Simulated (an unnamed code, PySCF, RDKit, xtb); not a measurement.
# SiH4SO2: a search for the lowest isomer, part 2 of 2

Task: start from the formula SiH4SO2, draw up candidate structures, narrow them down in stages, and characterise the one that lies lowest at 298.15 K.

xtb, the unnamed code and PySCF; isolated molecules. The steps go on from the part before.

## (12) Putting it together

Energies in kcal/mol from c956a; G adds the thermal terms to the CCSD(T)/def2-TZVP energy.

| label | SMILES | spin | PBE0-D3(BJ)/def2-SVP | HF/def2-TZVP | MP2/def2-TZVP | CCSD(T)/def2-TZVP | G | share at equilibrium | T1 |
| --- | --- | --- | --- | --- | --- | --- | --- | --- | --- |
| c956a | O[SiH](O)S | singlet | 0.0 | 0.0 | 0.0 | 0.0 | 0.0 | 100.0 % | 0.012 |
| c213b | O[SiH2]OS | singlet | 52.1 | 49.4 | 51.3 | 48.9 | 47.4 | < 0.1 % | 0.013 |
| c337 | [O][SiH]([OH2])[SH] ‡ | singlet | 44.7 | 57.0 | 46.6 | 47.7 | 48.0 | < 0.1 % | 0.015 |

‡ marks the bonded skeleton alone, with all bonds drawn single: no Lewis structure was assigned that passes a check against the bond lengths.

Lowest found: c956a, `O[SiH](O)S`, a singlet of point group C1. Bond lengths: O1–Si4 1.655 Å, O2–Si4 1.647 Å, S3–Si4 2.149 Å, O1–H5 0.962 Å, Si4–H6 1.482 Å, O2–H7 0.963 Å, S3–H8 1.351 Å. Angles: O1–Si4–O2 108.2°, O1–Si4–S3 105.4°, O2–Si4–S3 114.1°, O1–Si4–H6 114.6°, O2–Si4–H6 104.7°, S3–Si4–H6 110.1°, Si4–O1–H5 117.4°, Si4–O2–H7 116.5°, Si4–S3–H8 94.1°.

```xyz
8

O     1.3722   -0.8126   -0.7545
O     0.1273    1.1990   -2.0007
S     2.7085    1.8686   -0.2373
Si    0.9016    0.7673   -0.6127
H     2.0008   -1.1461   -0.1077
H    -0.0834    1.0240    0.4641
H     0.6251    1.1026   -2.8190
H     2.0594    2.9776    0.1800
```

## (13) Density, orbitals and dipole (PBE0/def2-TZVPD)

File input.yaml:

```yaml
basis:
  gaussian:
    orbitals: def2-TZVPD
crystal:
  periodic: [false, false, false]
  atoms:
    - {symbol: O, position_ang: [1.372225, -0.812589, -0.754543]}
    - {symbol: O, position_ang: [0.127287, 1.198990, -2.000736]}
    - {symbol: S, position_ang: [2.708451, 1.868634, -0.237278]}
    - {symbol: Si, position_ang: [0.901640, 0.767297, -0.612728]}
    - {symbol: H, position_ang: [2.000803, -1.146131, -0.107715]}
    - {symbol: H, position_ang: [-0.083428, 1.024026, 0.464119]}
    - {symbol: H, position_ang: [0.625136, 1.102557, -2.818959]}
    - {symbol: H, position_ang: [2.059356, 2.977627, 0.179956]}
hamiltonian:
  xc: {name: PBE0}
output: {forces: true, orbitals: {seedname: orbitals}}
```

Started as:

```console
$ dft run input.yaml --threads 2 --pin off --max-ram 4350MiB --events-out events.jsonl --progress --plain --runs-dir runs
```

Output, cut to the lines that bear on the results:

```text
Warning: RAYON_NUM_THREADS=2 ignored (pool sized by the plan → 2); use --threads N
Functional definition: PBE0
  name "PBE0"
[...]
1183 factors; their error is unknown
[...]
mean field -22866.95173456 eV, -840.3449764684 hartree, gradient 6.2e-5 eV, S^2 0.000000; 0 other end points of the search recorded, 0 dependent functions left out
[...]
reference -22866.95178486 eV, -840.3449783169 hartree; 25, 25 occupied and 180, 180 virtual orbitals, 1183 factors
[...]
Atom 3 at     0.901640     0.767297    -0.612728 Å, force    -0.009144    -0.158158    -0.376769 eV/Å
Atom 4 at     2.000803    -1.146131    -0.107715 Å, force    -0.087153     0.053261    -0.087442 eV/Å
Atom 5 at    -0.083428     1.024026     0.464119 Å, force     0.071793    -0.054944    -0.095796 eV/Å
Atom 6 at     0.625136     1.102557    -2.818959 Å, force    -0.078179     0.032442     0.102174 eV/Å
Atom 7 at     2.059356     2.977627     0.179956 Å, force     0.075086    -0.155404    -0.067379 eV/Å
Dipole moment:     0.153683    -0.001403     0.090963 e Å
```

It took 6.3 s on 2 threads of Arm Neoverse V1, shared host.

## (14) Frequencies after a tight-binding relaxation (GFN2-xTB)

File start.xyz:

```xyz
8
c956a
O      1.372225    -0.812589    -0.754543
O      0.127287     1.198990    -2.000736
S      2.708451     1.868634    -0.237278
Si     0.901640     0.767297    -0.612728
H      2.000803    -1.146131    -0.107715
H     -0.083428     1.024026     0.464119
H      0.625136     1.102557    -2.818959
H      2.059356     2.977627     0.179956
```

Started as:

```console
$ xtb start.xyz --gfn 2 --ohess tight
```

Output, cut to the lines that bear on the results:

```text
[...]
         ::                     SUMMARY                     ::
         :::::::::::::::::::::::::::::::::::::::::::::::::::::
         :: total energy             -15.269793773072 Eh    ::
         :: gradient norm              0.000523847994 Eh/a0 ::
         :: HOMO-LUMO gap              5.364212744289 eV    ::
         ::.................................................::
         :: SCC energy               -15.363196864335 Eh    ::
         :: -> isotropic ES            0.068885465629 Eh    ::
         :: -> anisotropic ES         -0.000330230255 Eh    ::
         :: -> anisotropic XC          0.000141538369 Eh    ::
         :: -> dispersion             -0.004466679409 Eh    ::
         :: repulsion energy           0.093403091264 Eh    ::
         :: add. restraining           0.000000000000 Eh    ::
         :: total charge               0.000000000000 e     ::
         :::::::::::::::::::::::::::::::::::::::::::::::::::::
[...]
          | TOTAL ENERGY              -15.269793773073 Eh   |
          | TOTAL ENTHALPY            -15.217389330162 Eh   |
          | TOTAL FREE ENERGY         -15.255379569704 Eh   |
          | GRADIENT NORM               0.000523871618 Eh/α |
[...]
```

## (15) Electronic excitations (TD-B3LYP/def2-SVPD)

An in-house driver calls PySCF's response routines at TD-B3LYP/def2-SVPD; it has no typed input.

Output:

```text
coarse grid: 7904 points
cycle   1  E = -840.1015257726  dE =  4.217e-01  |g| = 9.762e-01  |ddm| = 3.257e+00
cycle   2  E = -839.6942297832  dE =  4.073e-01  |g| = 1.735e+00  |ddm| = 2.499e+00
cycle   3  E = -840.2807734546  dE = -5.865e-01  |g| = 1.051e-01  |ddm| = 1.619e+00
cycle   4  E = -840.2832151615  dE = -2.442e-03  |g| = 4.982e-02  |ddm| = 2.288e-01
cycle   5  E = -840.2839519722  dE = -7.368e-04  |g| = 8.047e-03  |ddm| = 8.757e-02
cycle   6  E = -840.2839684710  dE = -1.650e-05  |g| = 2.825e-03  |ddm| = 1.357e-02
cycle   7  E = -840.2839699208  dE = -1.450e-06  |g| = 1.107e-03  |ddm| = 3.547e-03
final grid: 67576 points
cycle   8  E = -840.3880518686  dE = -1.458e-05  |g| = 2.372e-03  |ddm| = 2.442e-02
cycle   9  E = -840.3880500446  dE =  1.824e-06  |g| = 3.980e-03  |ddm| = 5.539e-03
cycle  10  E = -840.3880529880  dE = -2.943e-06  |g| = 2.149e-04  |ddm| = 3.421e-03
cycle  11  E = -840.3880529976  dE = -9.672e-09  |g| = 8.922e-05  |ddm| = 4.042e-04
cycle  12  E = -840.3880529994  dE = -1.771e-09  |g| = 3.078e-05  |ddm| = 1.417e-04
cycle  13  E = -840.3880529996  dE = -1.949e-10  |g| = 8.948e-06  |ddm| = 4.070e-05
converged SCF energy = -840.3880529996

Static polarisability (au): isotropic 56.131, principal 51.505 53.195 63.692

Singlet excitations
state   eV       nm        f      main configurations
  1   5.9247    209.3   0.01982   H->L 0.91
  2   6.6974    185.1   0.04324   H->L+2 0.43, H->L+3 0.42
  3   6.7714    183.1   0.01645   H->L+1 0.59, H->L+2 0.29, H->L+3 0.10
  4   7.0015    177.1   0.02523   H->L+3 0.41, H->L+1 0.26, H->L+2 0.19
  5   7.1721    172.9   0.00629   H-1->L 0.89
  6   7.7189    160.6   0.00105   H->L+4 0.81, H->L+5 0.10
  7   7.7849    159.3   0.00671   H-1->L+1 0.76, H-2->L 0.10
  8   7.9038    156.9   0.00527   H-1->L+2 0.54, H->L+5 0.26

Triplet excitations (Tamm-Dancoff, eV): 5.5658 6.3683 6.5572
```

The roots found:

| excited state | energy (eV) | strength |
| --- | --- | --- |
| 1 | 5.925 | 0.0198 |
| 2 | 6.697 | 0.0432 |
| 3 | 6.771 | 0.0164 |
| 4 | 7.002 | 0.0252 |
| 5 | 7.172 | 0.0063 |
| 6 | 7.719 | 0.0010 |
| 7 | 7.785 | 0.0067 |
| 8 | 7.904 | 0.0053 |

## (16) NMR shieldings (GIAO PBE0/pcSseg-1)

An in-house driver calls PySCF's response routines at GIAO PBE0/pcSseg-1; it has no typed input.

Output:

```text
coarse grid: 7904 points
cycle   1  E = -839.9901770898  dE =  4.175e-01  |g| = 9.481e-01  |ddm| = 2.566e+00
cycle   2  E = -839.7748345115  dE =  2.153e-01  |g| = 1.439e+00  |ddm| = 1.670e+00
cycle   3  E = -840.1497598287  dE = -3.749e-01  |g| = 8.547e-02  |ddm| = 1.138e+00
cycle   4  E = -840.1513406479  dE = -1.581e-03  |g| = 3.428e-02  |ddm| = 1.297e-01
cycle   5  E = -840.1516120771  dE = -2.714e-04  |g| = 5.056e-03  |ddm| = 4.493e-02
cycle   6  E = -840.1516176114  dE = -5.534e-06  |g| = 1.589e-03  |ddm| = 7.054e-03
final grid: 67576 points
cycle   7  E = -840.1952463316  dE = -1.392e-05  |g| = 7.333e-03  |ddm| = 1.599e-02
cycle   8  E = -840.1952380677  dE =  8.264e-06  |g| = 1.013e-02  |ddm| = 1.102e-02
cycle   9  E = -840.1952550507  dE = -1.698e-05  |g| = 7.733e-04  |ddm| = 6.405e-03
cycle  10  E = -840.1952551742  dE = -1.235e-07  |g| = 9.008e-05  |ddm| = 8.526e-04
cycle  11  E = -840.1952551759  dE = -1.708e-09  |g| = 4.433e-05  |ddm| = 1.460e-04
cycle  12  E = -840.1952551763  dE = -4.570e-10  |g| = 1.292e-05  |ddm| = 4.578e-05
converged SCF energy = -840.1952551763

GIAO shielding tensors (ppm)
atom      isotropic    diamagn.    paramagn.     s11        s22        s33       span
  0 O      269.920     390.248    -120.328    235.761    276.114    297.885     62.124
  1 O      258.567     387.997    -129.430    227.150    253.644    294.907     67.757
  2 S      668.462    1056.828    -388.365    598.757    617.368    789.262    190.504
  3 Si     368.525     878.154    -509.630    331.151    369.393    405.031     73.880
  4 H       29.798      31.418      -1.620     21.855     25.614     41.925     20.069
  5 H       26.058      30.480      -4.422     22.359     23.750     32.064      9.704
  6 H       29.116      29.161      -0.045     22.229     24.270     40.850     18.621
  7 H       30.525      29.018       1.507     23.673     26.764     41.138     17.465
```

Isotropic shieldings, averaged over atoms that the bond graph makes equivalent (absolute, not shifts):

| atoms | shielding (ppm) |
| --- | --- |
| O1, O2 | 264.2 |
| S3 | 668.5 |
| Si4 | 368.5 |
| H5, H7 | 29.46 |
| H6 | 26.06 |
| H8 | 30.52 |

## (17) The cation at the same geometry (PBE0/def2-TZVPD)

File input.yaml:

```yaml
crystal:
  periodic: [false, false, false]
  atoms:
    - symbol: O
      position_ang: [1.372225, -0.812589, -0.754543]
    - symbol: O
      position_ang: [0.127287, 1.198990, -2.000736]
    - symbol: S
      position_ang: [2.708451, 1.868634, -0.237278]
    - symbol: Si
      position_ang: [0.901640, 0.767297, -0.612728]
    - symbol: H
      position_ang: [2.000803, -1.146131, -0.107715]
    - symbol: H
      position_ang: [-0.083428, 1.024026, 0.464119]
    - symbol: H
      position_ang: [0.625136, 1.102557, -2.818959]
    - symbol: H
      position_ang: [2.059356, 2.977627, 0.179956]
basis:
  gaussian: {orbitals: def2-TZVPD}
total_charge: 1
magnetization: {spin_polarized: true, initial_magnetization: 1}
hamiltonian: {xc: {name: PBE0}}
```

Started as:

```console
$ dft run input.yaml --threads 2 --pin off --max-ram 4350MiB --events-out events.jsonl --progress --plain --runs-dir runs
```

Output, cut to the lines that bear on the results:

```text
Warning: RAYON_NUM_THREADS=2 ignored (pool sized by the plan → 2); use --threads N
Functional definition: PBE0
  name "PBE0"
[...]
1183 factors; their error is unknown
[...]
mean field -22856.93735203 eV, -839.9769546986 hartree, gradient 2.4e-5 eV, S^2 0.756340; 2 other end points of the search recorded, 0 dependent functions left out
reference -22856.93739433 eV, -839.9769562529 hartree; 25, 24 occupied and 180, 181 virtual orbitals, 1183 factors
Total energy: -22856.93739433 eV, -839.9769562529 hartree
```

It took 13 s on 2 threads of Arm Neoverse V1, shared host; peak memory 0.65 GiB.

Difference from the parent: 10.01 eV.

## (18) The anion at the same geometry (PBE0/def2-TZVPD)

input.yaml, as its differences from that of step 17:

```diff
@@ -20,5 +20,11 @@
 basis:
-  gaussian: {orbitals: def2-TZVPD}
-total_charge: 1
-magnetization: {spin_polarized: true, initial_magnetization: 1}
-hamiltonian: {xc: {name: PBE0}}
+  gaussian:
+    orbitals: def2-TZVPD
+scf:
+  lower_state_search: off
+magnetization:
+  spin_polarized: true
+  initial_magnetization: 1
+total_charge: -1
+hamiltonian:
+  xc: pbe0
```

Started as:

```console
$ dft run input.yaml --threads 2 --pin off --max-ram 4350MiB --events-out events.jsonl --progress --plain --runs-dir runs
```

Output, cut to the lines that bear on the results:

```text
Warning: RAYON_NUM_THREADS=2 ignored (pool sized by the plan → 2); use --threads N
Functional definition: PBE0
  name "PBE0"
[...]
1183 factors; their error is unknown
[...]
mean field -22866.31123915 eV, -840.3214386964 hartree, gradient 6.6e-6 eV, S^2 0.750403; 0 other end points of the search recorded, 0 dependent functions left out
reference -22866.31126936 eV, -840.3214398065 hartree; 26, 25 occupied and 179, 180 virtual orbitals, 1183 factors
Total energy: -22866.31126936 eV, -840.3214398065 hartree
Checks for a lower state left out: stability, starts, cluster_reference, orbital_swaps, neighbouring_geometries, increment
```

It took 7.8 s on 2 threads of Arm Neoverse V1, shared host.

Parent less the species with the added electron: -0.64 eV. The extra electron isn't bound at this geometry, so the number measures the basis, not the molecule.

## (19) The triplet at the same geometry (PBE0/def2-TZVPD)

File input.yaml:

```yaml
crystal:
  periodic: [false, false, false]
  atoms:
    - {symbol: O, position_ang: [1.372225, -0.812589, -0.754543]}
    - {symbol: O, position_ang: [0.127287, 1.198990, -2.000736]}
    - {symbol: S, position_ang: [2.708451, 1.868634, -0.237278]}
    - {symbol: Si, position_ang: [0.901640, 0.767297, -0.612728]}
    - {symbol: H, position_ang: [2.000803, -1.146131, -0.107715]}
    - {symbol: H, position_ang: [-0.083428, 1.024026, 0.464119]}
    - {symbol: H, position_ang: [0.625136, 1.102557, -2.818959]}
    - {symbol: H, position_ang: [2.059356, 2.977627, 0.179956]}
basis:
  gaussian:
    orbitals: def2-TZVPD
magnetization:
  spin_polarized: true
  initial_magnetization: 2
hamiltonian:
  xc: pbe0
```

Started as:

```console
$ dft run input.yaml --threads 2 --pin off --max-ram 4350MiB --events-out events.jsonl --progress --plain --runs-dir runs
```

Output, cut to the lines that bear on the results:

```text
Warning: RAYON_NUM_THREADS=2 ignored (pool sized by the plan → 2); use --threads N
Functional definition: PBE0
  name "PBE0"
[...]
1183 factors; their error is unknown
[...]
mean field -22861.39383499 eV, -840.1407274266 hartree, gradient 5.3e-5 eV, S^2 2.006886; 4 other end points of the search recorded, 0 dependent functions left out
reference -22861.39388669 eV, -840.1407293265 hartree; 26, 24 occupied and 179, 181 virtual orbitals, 1183 factors
Total energy: -22861.39388669 eV, -840.1407293265 hartree
```

Wall time 14 s (2 threads of Arm Neoverse V1, shared host); peak memory 0.65 GiB.

It lies 5.56 eV above the singlet.

## (20) Stability of the closed-shell solution (PBE0/def2-SVP)

File job.py:

```python
from pyscf import gto, dft

molecule = gto.M(
    atom='''
O    1.372225  -0.812589  -0.754543
O    0.127287   1.198990  -2.000736
S    2.708451   1.868634  -0.237278
Si   0.901640   0.767297  -0.612728
H    2.000803  -1.146131  -0.107715
H   -0.083428   1.024026   0.464119
H    0.625136   1.102557  -2.818959
H    2.059356   2.977627   0.179956
''',
    basis='def2-svp',
    charge=0,
    max_memory=3100,
    verbose=3,
)

mf = dft.RKS(molecule)
mf.xc = 'pbe0'
mf = mf.density_fit(auxbasis='def2-universal-jkfit')
mf.max_cycle = 100
mf.grids.level = 3
mf.kernel()
if not mf.converged:
    mf = mf.newton().run(mf.mo_coeff, mf.mo_occ)

e_final = mf.e_tot
print('E = %.10f Eh' % e_final)
mo_i, mo_e, stable_i, stable_e = mf.stability(internal=True, external=True, return_status=True)
print('stable: internal', stable_i, 'external', stable_e)
```

Started as:

```console
$ OMP_NUM_THREADS=2 python job.py
```

Output:

```text
converged SCF energy = -839.899510578764
E = -839.8995105788 Eh
<class 'pyscf.df.df_jk.DFRKS'> wavefunction is stable in the internal stability analysis
<class 'pyscf.df.df_jk.DFRKS'> wavefunction is stable in the real -> complex stability analysis
<class 'pyscf.df.df_jk.DFRKS'> wavefunction is stable in the RHF/RKS -> UHF/UKS stability analysis
stable: internal True external True
```

## (21) Results

This closing draws on all 2 parts.

| quantity | value |
| --- | --- |
| lowest structure found | O[SiH](O)S, singlet, C1 |
| next finalist | O[SiH2]OS, singlet, 47.4 kcal/mol higher in G |
| share at equilibrium, among the finalists | 100.0 % |
| funnel | 48 starts, 35 minima at GFN2-xTB, 8 screening runs, 2 rescued, 3 relaxed, 3 ranked |
| harmonic wavenumbers, lowest and highest (PBE0-D3(BJ)/def2-SVP) | 141 and 3935 cm⁻¹ |
| rotational constants, same geometry | 0.2198, 0.1088, 0.08137 cm⁻¹ |
| dipole moment (PBE0/def2-TZVPD) | 0.86 D |
| HOMO energy (PBE0/def2-TZVPD) | -7.73 eV |
| LUMO energy (PBE0/def2-TZVPD) | -0.37 eV |
| HOMO–LUMO gap (PBE0/def2-TZVPD) | 7.37 eV |
| lowest excitation (TD-B3LYP/def2-SVPD) | 5.92 eV (f = 0.020) |
| strongest of the states computed, same level | 6.70 eV (f = 0.043) |
| lowest triplet excitation, same level, Tamm-Dancoff | 5.57 eV |
| vertical ionisation energy | 10.01 eV |
| vertical electron affinity | -0.64 eV (unbound: the value depends on the basis) |
| vertical triplet less singlet | +5.56 eV |

In words: The lowest structure found is `O[SiH](O)S`. The margin of 47.4 kcal/mol over the next finalist is beyond the usual error of the last level; it says nothing of structures that weren't ranked. PBE0-D3(BJ)/def2-SVP, HF/def2-TZVP and MP2/def2-TZVP already put its bonding pattern lowest among the structures in one piece. Lowest found is not proven lowest: the search is finite, and each finalist counts with one conformer. Patterns outside the rules of the enumeration were met only by chance.
